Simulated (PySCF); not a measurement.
# PbTe (SMILES [Te][Pb]) at 6 levels

We compute a comparison of 6 runs (B2PLYP/def2-TZVPP, M06-2X/def2-TZVPP, M06-L/def2-TZVPP, SVWN5/def2-TZVPP, r2SCAN/def2-TZVPP, SCS-MP2/def2-TZVPP) of PbTe. Input form: a Python script.

The results are computed with PySCF 2.14.0.

1 further run of the same task is left out (set aside as unsound or not needed).

## (1) The system as given

PbTe has 2 atoms, charge 0, and is taken as a singlet. SMILES: `[Te][Pb]`. The shape is that of a PBE0-D4/def2-TZVP optimisation.

Bond lengths: Te1–Pb2 2.590 Å.

## (2) A single-point energy at B2PLYP/def2-TZVPP (core potential) (run 1)

Input file input.py:

```python
# PbTe
from pyscf import gto, dft, mp

mol = gto.Mole()
mol.atom = '''
Te   0.000000   0.000000  -0.008980
Pb   0.000000   0.000000   2.580890
'''
mol.basis = 'def2-tzvpp'
mol.verbose = 3
mol.ecp = 'def2-svp'
mol.charge = 0
mol.max_memory = 1860
mol.build()

mf = dft.RKS(mol)
mf.xc = '0.53*HF + 0.47*B88, 0.73*LYP'
mf.grids.level = 5
mf.conv_tol = 1e-10
mf.kernel()
if not mf.converged:
    mf = mf.newton().run(mf.mo_coeff, mf.mo_occ)

pt = mp.MP2(mf, frozen=8).run()
e_final = mf.e_tot + 0.27 * pt.e_corr
print('PT2 part  %.8f' % (0.27 * pt.e_corr))
print('E(%s) = %.9f' % ('B2PLYP', e_final))
```

Run with:

```sh
OMP_NUM_THREADS=1 python input.py
```

Standard output:

```text
converged SCF energy = -460.292710713332
E(RMP2) = -461.297337263668  E_corr = -1.00462655033604
E(SCS-RMP2) = -461.180989931177  E_corr = -0.888279217845608
PT2 part  -0.27124917
E(B2PLYP) = -460.563959882
```

Wall time 11 s (1 thread of Arm Neoverse V2, shared host); peak memory 0.48 GiB.

## (3) A single-point energy at M06-2X/def2-TZVPP (core potential) (run 2)

Input file mol.xyz:

```xyz
2
PbTe
Te     0.000000     0.000000    -0.008980
Pb     0.000000     0.000000     2.580890
```

Input file input.py:

```python
from pyscf import gto, dft

mol = gto.M(
    atom='mol.xyz',
    basis='def2-tzvpp',
    verbose=3,
    ecp={'Te': 'def2-svp', 'Pb': 'def2-svp'},
    max_memory=1860,
)

ks = dft.RKS(mol, xc='m06-2x')
ks.conv_tol = 1e-10
ks.grids.level = 5
ks.kernel()
if not ks.converged:
    ks = ks.newton().run(ks.mo_coeff, ks.mo_occ)

e_tot = ks.e_tot
print(f'total energy: {e_tot:.8f} hartree')
```

Run with:

```sh
OMP_NUM_THREADS=1 python input.py
```

Standard output:

```text
converged SCF energy = -460.747210505115
total energy: -460.74721051 hartree
```

Wall time 20 s (1 thread of Arm Neoverse V2, shared host); peak memory 0.55 GiB.

Runs 3 to 5 aren't shown in full; the table further down has their settings and results.

## (4) The energy at SCS-MP2/def2-TZVPP (core potential) (run 6)

Input file run.py:

```python
# PbTe
from pyscf import gto, mp

mol = gto.M(
    atom='Te -0.000000 0.000000 -0.008980; Pb 0.000000 -0.000000 2.580890',
    basis='def2-tzvpp',
    max_memory=1860,
    verbose=3,
    ecp='def2-svp',
)

calc0 = mol.RHF()
calc0.conv_tol = 1e-10
calc0.kernel()
if not calc0.converged:
    calc0 = calc0.newton().run(calc0.mo_coeff, calc0.mo_occ)

pt = mp.MP2(calc0, frozen=8).run()
e_tot = calc0.e_tot + 1.2 * pt.e_corr_os + pt.e_corr_ss / 3
print('E = %.10f Eh' % e_tot)
```

Run with:

```sh
OMP_NUM_THREADS=1 python run.py
```

Standard output:

```text
converged SCF energy = -458.899109305598
E(RMP2) = -459.74790116519  E_corr = -0.848791859592105
E(SCS-RMP2) = -459.647578547482  E_corr = -0.748469241884712
E = -459.6475785475 Eh
```

Wall time 3.3 s (1 thread of Arm Neoverse V2, shared host); peak memory 0.27 GiB.

## (5) All runs side by side

```
run                                level  frozen core orbitals  integration grid  energy (Eh)  dipole moment (D) of the reference  HOMO energy (eV)  LUMO energy (eV)  wall time
  1   B2PLYP/def2-TZVPP (core potential)                     8                 5  -460.563960                                3.68             -6.99             -1.69       11 s
  2   M06-2X/def2-TZVPP (core potential)                     –                 5  -460.747211                                4.13             -7.20             -1.83       20 s
  3    M06-L/def2-TZVPP (core potential)                     –                 5  -461.248788                                2.90             -5.52             -2.89       21 s
  4    SVWN5/def2-TZVPP (core potential)                     –                 5  -460.336551                                2.84             -5.80             -3.39      7.2 s
  5   r2SCAN/def2-TZVPP (core potential)                     –                 5  -461.156139                                3.21             -5.80             -3.08       20 s
  6  SCS-MP2/def2-TZVPP (core potential)                     8                 –  -459.647579                                4.33             -8.11             -0.17      3.3 s
```

## (6) Summary of results

```
                                          quantity          value
                               run 6: total energy  -459.64758 Eh
       run 6: dipole moment (Hartree–Fock density)         4.33 D
        run 6: HOMO energy (Hartree–Fock orbitals)       -8.11 eV
        run 6: LUMO energy (Hartree–Fock orbitals)       -0.17 eV
      run 6: HOMO–LUMO gap (Hartree–Fock orbitals)        7.94 eV
run 6: correlation energy (8 core orbitals frozen)     -748.5 mEh
```

In words: Over runs 1, 2, 3, 4, 5 the dipole moment (its size) runs from 2.84 D (SVWN5/def2-TZVPP) to 4.13 D (M06-2X/def2-TZVPP). Over runs 1, 2, 3, 4, 5 the HOMO–LUMO gap runs from 2.41 eV (SVWN5/def2-TZVPP) to 5.37 eV (M06-2X/def2-TZVPP). Totals of different functionals can't be ranked against each other. All runs together took 84 s, the longest 21 s.
